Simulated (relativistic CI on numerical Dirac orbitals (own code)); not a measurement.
**Sg²⁺: one ion under different settings**

Aim: see what numerical and physical settings do to the SCF, the total energy and the lowest levels of Sg²⁺.

Method: Dirac-Coulomb-Breit CI, KLI orbitals optimised for each configuration, model QED (radiative potential, 1s self-energy scaled to tabulated hydrogen-like ionisation energies), numerical settings as typed. Code: relativistic CI on numerical Dirac orbitals (own code) version 3.

## 1. What is computed

```
ion            : Sg²⁺ (Sg III)
nuclear charge : 106
electrons      : 104
isotope        : A = 269
```

## 2. The usual input

Settings, as recorded:

```ini
atom Sg  Z=106  charge=2  electrons=104
nucleus A=269  rms_radius_fm=5.9666
hamiltonian dirac-coulomb  breit=on  qed=on  c_scale=1
orbitals kli  potential=per-configuration
slater_scale 1
correlation none
mixing on
grid step=0.0125 r_max=107.9
scf mixing=0.4 start=green max_iterations=150 tolerance=2e-08 node_fill=0.05
configurations
  [Rn] 5f14 6d3 7s
  [Rn] 5f14 6d2 7s2
  [Rn] 5f14 6d4
end
```

Run with:

```
$ python run_levels.py task.json out
```

The settings of every run stand in task.json; they run in order.

The program writes no log. Results of the run, from its result record (rounded, main fields):

```text
{
  "status": "converged",
  "levels [i, E_cm, J2, conf, term, w_term, w_jj]": [
    [0, 0, 2, "6d3 7s", "5F", 0.862, 0.6556],
    [1, 2190.2171, 4, "6d3 7s", "5F", 0.7403, 0.474],
    [2, 2312.1428, 0, "6d3 7s", "3P", 0.3333, 0.3633],
    [3, 5254.9254, 4, "6d2 7s2", "3F", 0.4544, 0.6478],
    [4, 6149.8422, 2, "6d3 7s", "3P", 0.3817, 0.4276],
    [5, 6431.7101, 6, "6d3 7s", "5F", 0.9327, 0.7703],
    [6, 8006.4314, 4, "6d2 7s2", "3F", 0.2736, 0.3124],
    [7, 10271.301, 8, "6d3 7s", "5F", 0.8765, 0.4992],
    [8, 12982.536, 6, "6d2 7s2", "3F", 0.6439, 0.6439],
    [9, 13727.1, 10, "6d3 7s", "5F", 0.7545, 0.4449],
    [10, 16147.682, 4, "6d3 7s", "5P", 0.2725, 0.5356],
    [11, 16898.91, 2, "6d3 7s", "5P", 0.6939, 0.4529],
    [12, 17137.293, 8, "6d2 7s2", "3F", 0.3278, 0.3254],
    [13, 17718.858, 0, "6d4", "5D", 0.6622, 0.3675],
    "... 16 more rows left out ..."
  ],
  "total_energy [Ha]": -40612.791178,
  "n_levels_all": 81,
  "overlap": 2.78752e-11,
  "scf_iterations": [13, 14, 13],
  "orbital_energies [Ha]": {"1s": -6062.3, "2s": -1199.78, "2p1/2": -1165.29, "2p3/2": -873.136, "3s": -316.736, "3p1/2": -300.284, "3p3/2": -230.58, "3d3/2": -204.897, "3d5/2": -192.193, "4s": -88.0481, "4p1/2": -80.1857, "4p3/2": -60.7526, "4d3/2": -48.4873, "4d5/2": -45.17, "4f5/2": -29.0466, "4f7/2": -28.0959, "5s": -21.8723, "5p1/2": -18.4964, "5p3/2": -13.2586, "5d3/2": -8.341, "5d5/2": -7.58196, "5f5/2": -1.99122, "5f7/2": -1.85743, "6s": -4.13529, "6p1/2": -3.0368, "6p3/2": -2.10759, "6d3/2": -0.942582, "6d5/2": -0.879609, "7s": -0.967101},
  "configurations [conf, odd, states, E_av_Ha, breit_Ha, qed_Ha]": [
    ["6d3 7s", 0, 240, -40722.81777, 64.05, 46.13],
    ["6d2 7s2", 0, 45, -40722.83872, 64.05, 46.13],
    ["6d4", 0, 210, -40722.75643, 64.05, 46.12]
  ],
  "scf_steps of the first configuration [iteration, E_Ha, residual, outer_eigenvalue_Ha]": [
    [1, -40657.2181, 3.13, -1.614],
    [2, -40716.82128, 1.33, -1.033],
    [3, -40721.87033, 0.501, -0.9088],
    [4, -40722.65243, 0.248, -0.9485],
    [5, -40722.79192, 0.0482, -0.9531],
    [6, -40722.81657, 0.0115, -0.9628],
    [7, -40722.81667, 0.00449, -0.9659],
    [8, -40722.81763, 0.000481, -0.9668],
    [9, -40722.8179, 0.000607, -0.9672],
    [10, -40722.81777, 3.57e-06, -0.9671],
    [11, -40722.81777, 8.1e-07, -0.9671],
    [12, -40722.81777, 1.19e-07, -0.9671],
    [13, -40722.81777, 7.41e-09, -0.9671]
  ]
}
```

Run time: 0.51 s. Hardware: 1 thread of Neoverse-V2, shared host.

## 3. Node fill 0

Settings: those of step 2 with these lines changed.

```diff
@@ -8,3 +8,3 @@
 grid step=0.0125 r_max=107.9
-scf mixing=0.4 start=green max_iterations=150 tolerance=2e-08 node_fill=0.05
+scf mixing=0.4 start=green max_iterations=150 tolerance=2e-08 node_fill=0
 configurations
```

Results of the run:

```text
{
  "status": "converged",
  "levels [i, E_cm, J2, conf, term, w_term]": [
    [0, 0, 2, "6d3 7s", "5F", 0.8667],
    [1, 2155.0375, 4, "6d3 7s", "5F", 0.7517],
    [2, 2334.471, 0, "6d3 7s", "3P", 0.338],
    [3, 5173.6556, 4, "6d2 7s2", "3F", 0.4541],
    [4, 6039.9911, 2, "6d3 7s", "3P", 0.3843],
    [5, 6267.4238, 6, "6d3 7s", "5F", 0.935],
    [6, 7893.1015, 4, "6d2 7s2", "3F", 0.2753],
    [7, 10044.674, 8, "6d3 7s", "5F", 0.8826],
    "... 22 more rows left out ..."
  ],
  "total_energy [Ha]": -40612.764194,
  "n_levels_all": 81,
  "overlap": 2.84572e-11,
  "scf_iterations": [13, 16, 13],
  "orbital_energies [Ha]": {"1s": -6063.16, "2s": -1200.29, "2p1/2": -1165.85, "2p3/2": -873.611, "3s": -316.98, "3p1/2": -300.546, "3p3/2": -230.806, "3d3/2": -205.147, "3d5/2": -192.429, "4s": -88.1591, "4p1/2": -80.303, "4p3/2": -60.8543, "4d3/2": -48.5931, "4d5/2": -45.2707, "4f5/2": -29.1471, "4f7/2": -28.1939, "5s": -21.9095, "5p1/2": -18.5339, "5p3/2": -13.2836, "5d3/2": -8.3651, "5d5/2": -7.60409, "5f5/2": -2.00794, "5f7/2": -1.87348, "6s": -4.14938, "6p1/2": -3.04972, "6p3/2": -2.11652, "6d3/2": -0.948393, "6d5/2": -0.884833, "7s": -0.970882},
  "configurations [conf, odd, states, E_av_Ha, breit_Ha, qed_Ha]": [
    ["6d3 7s", 0, 240, -40722.82174, 64.08, 46.13],
    ["6d2 7s2", 0, 45, -40722.84285, 64.08, 46.13],
    ["6d4", 0, 210, -40722.76013, 64.08, 46.13]
  ],
  "scf_steps of the first configuration [iteration, E_Ha, residual, outer_eigenvalue_Ha]": [
    [1, -40657.2181, 3.1, -1.614],
    [2, -40716.63978, 1.32, -1.036],
    [3, -40721.8637, 0.498, -0.9113],
    [4, -40722.62223, 0.251, -0.9511],
    [5, -40722.80651, 0.0479, -0.9569],
    [6, -40722.82082, 0.0114, -0.9665],
    [7, -40722.8212, 0.00437, -0.9697],
    [8, -40722.82163, 0.000519, -0.9706],
    [9, -40722.82178, 0.000577, -0.971],
    [10, -40722.82174, 3.43e-06, -0.9709],
    [11, -40722.82174, 5.94e-07, -0.9709],
    [12, -40722.82174, 1.2e-07, -0.9709],
    [13, -40722.82174, 8.12e-09, -0.9709]
  ]
}
```

Run time: 0.52 s. Hardware: 1 thread of Neoverse-V2, shared host.

## 4. Speed-of-light factor 2

Settings, as recorded:

```ini
atom Sg  Z=106  charge=2  electrons=104
nucleus A=269  rms_radius_fm=5.9666
hamiltonian dirac-coulomb  breit=on  qed=on  c_scale=2
orbitals kli  potential=per-configuration
slater_scale 1
correlation none
mixing on
grid step=0.0125 r_max=107.9
scf mixing=0.4 start=green max_iterations=150 tolerance=2e-08 node_fill=0.05
configurations
  [Rn] 5f14 6d3 7s
  [Rn] 5f14 6d2 7s2
  [Rn] 5f14 6d4
end
```

Results of the run:

```text
{
  "status": "converged",
  "levels [i, E_cm, J2, conf, term, w_term]": [
    [0, 0, 0, "6d4", "5D", 0.9495],
    [1, 494.39368, 2, "6d4", "5D", 0.9707],
    [2, 1284.6681, 4, "6d4", "5D", 0.9865],
    [3, 2237.1716, 6, "6d4", "5D", 0.9874],
    [4, 3289.1303, 8, "6d4", "5D", 0.9732],
    [5, 11504.373, 0, "6d4", "3P", 0.859],
    [6, 13489.079, 2, "6d4", "3P", 0.9007],
    [7, 14033.738, 8, "6d4", "3H", 0.7594],
    "... 22 more rows left out ..."
  ],
  "total_energy [Ha]": -36790.564074,
  "n_levels_all": 81,
  "overlap": 3.95597e-11,
  "scf_iterations": [12, 12, 12],
  "orbital_energies [Ha]": {"1s": -5156.62, "2s": -940.374, "2p1/2": -913.549, "2p3/2": -863.548, "3s": -248.936, "3p1/2": -235.636, "3p3/2": -223.92, "3d3/2": -200.04, "3d5/2": -196.975, "4s": -68.4926, "4p1/2": -62.0823, "4p3/2": -58.827, "4d3/2": -47.2645, "4d5/2": -46.4706, "4f5/2": -30.4896, "4f7/2": -30.24, "5s": -16.3585, "5p1/2": -13.6424, "5p3/2": -12.7775, "5d3/2": -8.10054, "5d5/2": -7.91805, "5f5/2": -2.24989, "5f7/2": -2.21258, "6s": -2.97689, "6p1/2": -2.15527, "6p3/2": -2.0118, "6d3/2": -0.881741, "6d5/2": -0.865346, "7s": -0.737714},
  "configurations [conf, odd, states, E_av_Ha, breit_Ha, qed_Ha]": [
    ["6d3 7s", 0, 240, -36824.9421, 13.57, 21.05],
    ["6d2 7s2", 0, 45, -36824.7403, 13.57, 21.05],
    ["6d4", 0, 210, -36825.08247, 13.57, 21.05]
  ],
  "scf_steps of the first configuration [iteration, E_Ha, residual, outer_eigenvalue_Ha]": [
    [1, -36799.45496, 2.27, -1.176],
    [2, -36823.35746, 0.603, -0.8415],
    [3, -36824.75275, 0.232, -0.7524],
    [4, -36824.93867, 0.0858, -0.7473],
    [5, -36824.93973, 0.00939, -0.7363],
    [6, -36824.94154, 0.00188, -0.7381],
    [7, -36824.94199, 0.000347, -0.738],
    [8, -36824.94211, 6.64e-05, -0.7377],
    [9, -36824.9421, 2.41e-05, -0.7377],
    [10, -36824.9421, 7.45e-06, -0.7377],
    [11, -36824.9421, 8.42e-07, -0.7377],
    [12, -36824.9421, 6.16e-09, -0.7377]
  ]
}
```

It took 0.47 s on 1 thread of Neoverse-V2, shared host.

With a scaled speed of light this is not the real ion; the QED potentials keep the true α and change only through the orbitals.

## 5. Tolerance 1e-05, start potential previous

Settings, as recorded:

```ini
atom Sg  Z=106  charge=2  electrons=104
nucleus A=269  rms_radius_fm=5.9666
hamiltonian dirac-coulomb  breit=on  qed=on  c_scale=1
orbitals kli  potential=per-configuration
slater_scale 1
correlation none
mixing on
grid step=0.0125 r_max=107.9
scf mixing=0.4 start=previous max_iterations=150 tolerance=1e-05 node_fill=0.05
configurations
  [Rn] 5f14 6d3 7s
  [Rn] 5f14 6d2 7s2
  [Rn] 5f14 6d4
end
```

Results of the run:

```text
{
  "status": "converged",
  "levels [i, E_cm, J2, conf, term, w_term]": [
    [0, 0, 2, "6d3 7s", "5F", 0.862],
    [1, 2190.1797, 4, "6d3 7s", "5F", 0.7403],
    [2, 2311.8841, 0, "6d3 7s", "3P", 0.3333],
    [3, 5254.4988, 4, "6d2 7s2", "3F", 0.4545],
    [4, 6149.6244, 2, "6d3 7s", "3P", 0.3817],
    [5, 6431.7103, 6, "6d3 7s", "5F", 0.9327],
    [6, 8006.1393, 4, "6d2 7s2", "3F", 0.2736],
    [7, 10271.298, 8, "6d3 7s", "5F", 0.8765],
    "... 22 more rows left out ..."
  ],
  "total_energy [Ha]": -40612.791178,
  "n_levels_all": 81,
  "overlap": 2.78789e-11,
  "scf_iterations": [10, 6, 6],
  "orbital_energies [Ha]": {"1s": -6062.3, "2s": -1199.78, "2p1/2": -1165.29, "2p3/2": -873.136, "3s": -316.736, "3p1/2": -300.284, "3p3/2": -230.58, "3d3/2": -204.897, "3d5/2": -192.193, "4s": -88.0481, "4p1/2": -80.1857, "4p3/2": -60.7526, "4d3/2": -48.4873, "4d5/2": -45.17, "4f5/2": -29.0466, "4f7/2": -28.0959, "5s": -21.8723, "5p1/2": -18.4964, "5p3/2": -13.2586, "5d3/2": -8.341, "5d5/2": -7.58196, "5f5/2": -1.99122, "5f7/2": -1.85743, "6s": -4.13529, "6p1/2": -3.0368, "6p3/2": -2.10759, "6d3/2": -0.942582, "6d5/2": -0.879609, "7s": -0.967101},
  "configurations [conf, odd, states, E_av_Ha, breit_Ha, qed_Ha]": [
    ["6d3 7s", 0, 240, -40722.81777, 64.05, 46.13],
    ["6d2 7s2", 0, 45, -40722.83872, 64.05, 46.13],
    ["6d4", 0, 210, -40722.75643, 64.05, 46.12]
  ],
  "scf_steps of the first configuration [iteration, E_Ha, residual, outer_eigenvalue_Ha]": [
    [1, -40717.23921, 1.2, -0.7585],
    [2, -40721.54577, 0.614, -0.8685],
    [3, -40722.75884, 0.114, -0.9583],
    [4, -40722.80681, 0.0423, -0.9649],
    [5, -40722.81698, 0.00392, -0.9656],
    [6, -40722.81714, 0.0031, -0.966],
    [7, -40722.81783, 0.000321, -0.9671],
    [8, -40722.81777, 3.4e-05, -0.9671],
    [9, -40722.81777, 1.38e-05, -0.9671],
    [10, -40722.81777, 2.57e-07, -0.9671]
  ]
}
```

It took 0.37 s on 1 thread of Neoverse-V2, shared host.

## 6. Iteration limit 30

Settings: those of step 5 with these lines changed.

```diff
@@ -8,3 +8,3 @@
 grid step=0.0125 r_max=107.9
-scf mixing=0.4 start=previous max_iterations=150 tolerance=1e-05 node_fill=0.05
+scf mixing=0.4 start=green max_iterations=30 tolerance=2e-08 node_fill=0.05
 configurations
```

Results of the run:

```text
{
  "status": "converged",
  "levels [i, E_cm, J2, conf, term, w_term]": [
    [0, 0, 2, "6d3 7s", "5F", 0.862],
    [1, 2190.2171, 4, "6d3 7s", "5F", 0.7403],
    [2, 2312.1428, 0, "6d3 7s", "3P", 0.3333],
    [3, 5254.9254, 4, "6d2 7s2", "3F", 0.4544],
    [4, 6149.8422, 2, "6d3 7s", "3P", 0.3817],
    [5, 6431.7101, 6, "6d3 7s", "5F", 0.9327],
    [6, 8006.4314, 4, "6d2 7s2", "3F", 0.2736],
    [7, 10271.301, 8, "6d3 7s", "5F", 0.8765],
    "... 22 more rows left out ..."
  ],
  "total_energy [Ha]": -40612.791178,
  "n_levels_all": 81,
  "overlap": 2.78752e-11,
  "scf_iterations": [13, 14, 13],
  "orbital_energies [Ha]": {"1s": -6062.3, "2s": -1199.78, "2p1/2": -1165.29, "2p3/2": -873.136, "3s": -316.736, "3p1/2": -300.284, "3p3/2": -230.58, "3d3/2": -204.897, "3d5/2": -192.193, "4s": -88.0481, "4p1/2": -80.1857, "4p3/2": -60.7526, "4d3/2": -48.4873, "4d5/2": -45.17, "4f5/2": -29.0466, "4f7/2": -28.0959, "5s": -21.8723, "5p1/2": -18.4964, "5p3/2": -13.2586, "5d3/2": -8.341, "5d5/2": -7.58196, "5f5/2": -1.99122, "5f7/2": -1.85743, "6s": -4.13529, "6p1/2": -3.0368, "6p3/2": -2.10759, "6d3/2": -0.942582, "6d5/2": -0.879609, "7s": -0.967101},
  "configurations [conf, odd, states, E_av_Ha, breit_Ha, qed_Ha]": [
    ["6d3 7s", 0, 240, -40722.81777, 64.05, 46.13],
    ["6d2 7s2", 0, 45, -40722.83872, 64.05, 46.13],
    ["6d4", 0, 210, -40722.75643, 64.05, 46.12]
  ],
  "scf_steps of the first configuration [iteration, E_Ha, residual, outer_eigenvalue_Ha]": [
    [1, -40657.2181, 3.13, -1.614],
    [2, -40716.82128, 1.33, -1.033],
    [3, -40721.87033, 0.501, -0.9088],
    [4, -40722.65243, 0.248, -0.9485],
    [5, -40722.79192, 0.0482, -0.9531],
    [6, -40722.81657, 0.0115, -0.9628],
    [7, -40722.81667, 0.00449, -0.9659],
    [8, -40722.81763, 0.000481, -0.9668],
    [9, -40722.8179, 0.000607, -0.9672],
    [10, -40722.81777, 3.57e-06, -0.9671],
    [11, -40722.81777, 8.1e-07, -0.9671],
    [12, -40722.81777, 1.19e-07, -0.9671],
    [13, -40722.81777, 7.41e-09, -0.9671]
  ]
}
```

Run time: 0.51 s. Hardware: 1 thread of Neoverse-V2, shared host.

## 7. Node fill 5

Settings: those of step 6 with these lines changed.

```diff
@@ -8,3 +8,3 @@
 grid step=0.0125 r_max=107.9
-scf mixing=0.4 start=green max_iterations=30 tolerance=2e-08 node_fill=0.05
+scf mixing=0.4 start=green max_iterations=88 tolerance=2e-08 node_fill=5
 configurations
```

Results of the run:

```text
{
  "status": "converged",
  "levels [i, E_cm, J2, conf, term, w_term]": [
    [0, 0, 2, "6d3 7s", "5F", 0.76],
    [1, 1585.0387, 0, "6d4", "3P", 0.3691],
    [2, 2626.9918, 4, "6d3 7s", "5F", 0.4948],
    [3, 6636.0897, 4, "6d2 7s2", "3F", 0.5177],
    [4, 8649.1173, 2, "6d3 7s", "3P", 0.3335],
    [5, 10199.516, 6, "6d3 7s", "5F", 0.8726],
    [6, 10397.955, 4, "6d3 7s", "3P", 0.1942],
    [7, 15005.257, 8, "6d3 7s", "5F", 0.6976],
    "... 22 more rows left out ..."
  ],
  "total_energy [Ha]": -40611.608782,
  "n_levels_all": 81,
  "overlap": 2.22486e-11,
  "scf_iterations": [13, 13, 13],
  "orbital_energies [Ha]": {"1s": -6043.52, "2s": -1190.5, "2p1/2": -1154.52, "2p3/2": -864.597, "3s": -312.493, "3p1/2": -295.676, "3p3/2": -226.781, "3d3/2": -200.83, "3d5/2": -188.363, "4s": -86.0261, "4p1/2": -78.0927, "4p3/2": -59.018, "4d3/2": -46.7427, "4d5/2": -43.5219, "4f5/2": -27.4579, "4f7/2": -26.5472, "5s": -21.115, "5p1/2": -17.7461, "5p3/2": -12.6435, "5d3/2": -7.78444, "5d5/2": -7.05569, "5f5/2": -1.60988, "5f7/2": -1.48831, "6s": -3.83798, "6p1/2": -2.76315, "6p3/2": -1.88815, "6d3/2": -0.801068, "6d5/2": -0.750399, "7s": -0.87759},
  "configurations [conf, odd, states, E_av_Ha, breit_Ha, qed_Ha]": [
    ["6d3 7s", 0, 240, -40720.94278, 63.51, 45.99],
    ["6d2 7s2", 0, 45, -40720.96478, 63.52, 46],
    ["6d4", 0, 210, -40720.88215, 63.51, 45.99]
  ],
  "scf_steps of the first configuration [iteration, E_Ha, residual, outer_eigenvalue_Ha]": [
    [1, -40657.2181, 3.68, -1.614],
    [2, -40719.16396, 1.48, -0.972],
    [3, -40720.42057, 0.582, -0.8822],
    [4, -40721.58209, 0.2, -0.8882],
    [5, -40720.8142, 0.037, -0.8726],
    [6, -40720.9351, 0.00822, -0.8763],
    [7, -40720.93225, 0.00398, -0.8772],
    [8, -40720.94714, 0.00162, -0.8778],
    [9, -40720.94256, 6.88e-05, -0.8776],
    [10, -40720.94278, 5.38e-06, -0.8776],
    [11, -40720.94278, 4.42e-07, -0.8776],
    [12, -40720.94278, 4.31e-08, -0.8776],
    [13, -40720.94278, 7.43e-09, -0.8776]
  ]
}
```

It took 0.5 s on 1 thread of Neoverse-V2, shared host.

This setting is unsound; the numbers are not properties of the ion.

## 8. Comparison

| setting | total energy less usual (Ha) | largest shift of a level among the lowest eight of both runs, same label and place (cm⁻¹) | SCF iterations | time | lowest level | kind of change |
| --- | --- | --- | --- | --- | --- | --- |
| usual | 0 | 0 | 40 | 0.51 s | 6d3 7s 5F1 | - |
| node fill 0 | 0.027 | 227 | 42 | 0.52 s | 6d3 7s 5F1 | numerical |
| speed-of-light factor 2 | 3.82e+03 | - | 36 | 0.47 s | 6d4 5D0 | unphysical constant |
| tolerance 1e-05, start potential previous | 1e-07 | 0.427 | 22 | 0.37 s | 6d3 7s 5F1 | numerical |
| iteration limit 30 | 0 | 0 | 40 | 0.51 s | 6d3 7s 5F1 | numerical |
| node fill 5 | 1.18 | 4730 | 39 | 0.5 s | 6d3 7s 5F1 | unsound |

## 9. Outcome

| quantity | value |
| --- | --- |
| lowest level, usual settings | 6d3 7s 5F1 |
| total energy | -40612.7912 Ha |
| first excitation | 2190.2 cm⁻¹ |

The lowest level changes under «speed-of-light factor 2». Among the runs whose levels can be followed, they move most under «node fill 5» (unsound), by up to 4730 cm⁻¹. No visible change in the result comes from «tolerance 1e-05, start potential previous» or «iteration limit 30». Only the listed configurations are in the model. In a near-neutral ion this small CI can misplace whole configurations by 10,000 cm⁻¹ or more, above all where the count of f electrons changes.
